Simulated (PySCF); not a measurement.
**The bond of AtO−, level by level**

The task here is to estimate one member of a computed series from the others.

The runs use PySCF 2.14.0; At aug-cc-pVDZ-PP with ECP60, O aug-cc-pVDZ, scalar-relativistic core potentials.

Set-up of the first run:

The job is set up so:

```
atoms                         : At, O
charge                        : -1
basis                         : At aug-cc-pVDZ-PP with ECP60, O aug-cc-pVDZ
Hamiltonian                   : scalar-relativistic core potentials
basis functions               : 55
electrons treated             : 34
masses in u                   : 209.9871, 15.9949
levels                        : PBE0, PBE, r²SCAN, BP86, M06-2X, PBEsol, HSE06, HF, MP2, SCS-MP2, CCSD, CCSD(T)
grid                          : 80 radial by 434 angular points
occupations                   : held fixed by the projection of orbital angular momentum
dissociation limit            : At− + O, each in its ground configuration
starting distance in angstrom : 2.125
values of 2S to try           : 0, 2
```

Command:

```sh
$ OMP_NUM_THREADS=1 python dia.py task.json out
```

Steps of the session up to this table: Input; The PBE0 curve of the state that the search chose; Other states along the same grid; PBE; r²SCAN; BP86; M06-2X (hybrid meta-GGA); PBEsol (GGA); HSE06 (range-separated hybrid); RHF (mean field); Correlated methods on the Hartree–Fock reference.

One table of the session follows, with a row left open; its other results are not shown here.

It belongs to the step «The curves together». Energy (eV) from each level's lowest point:

| R (Å) | RHF | RHF-MP2 | RHF-SCS-MP2 | RHF-CCSD | RHF-CCSD(T) |
| --- | --- | --- | --- | --- | --- |
| 1.784 | 1.105 | 1.181 | 1.220 | n/a | n/a |
| 1.867 | 0.469 | 0.480 | 0.514 | 0.581 | 0.622 |
| 1.950 | 0.140 | 0.116 | 0.140 | 0.195 | 0.220 |
| 2.013 | ? | ? | ? | ? | ? |
| 2.075 | 0.000 | 0.000 | 0.000 | 0.000 | 0.000 |
| 2.137 | 0.025 | 0.075 | 0.059 | 0.014 | 0.000 |
| 2.220 | 0.115 | 0.266 | 0.227 | 0.106 | 0.072 |
| 2.324 | 0.274 | 0.600 | 0.530 | 0.295 | 0.232 |
| 2.449 | 0.489 | 1.067 | 0.961 | 0.580 | 0.475 |
| 2.615 | 0.765 | 1.701 | 1.549 | n/a | n/a |

Estimate the missing values for R (Å) = 2.013.

Worked estimate for «RHF». A straight line through the neighbours (1.950, 0.140) and (2.075, 0.000) gives 0.140 + (0.000 − 0.140) × (2.013 − 1.950) / (2.075 − 1.950) = 0.069; a parabola fitted to 4 rows on both sides gives 0.023.

**Answer.** RHF: 0.030; RHF-MP2: 0.006; RHF-SCS-MP2: 0.019; RHF-CCSD: 0.053; RHF-CCSD(T): 0.065. In «RHF» the line misses by +0.039 and the parabola by -0.007.
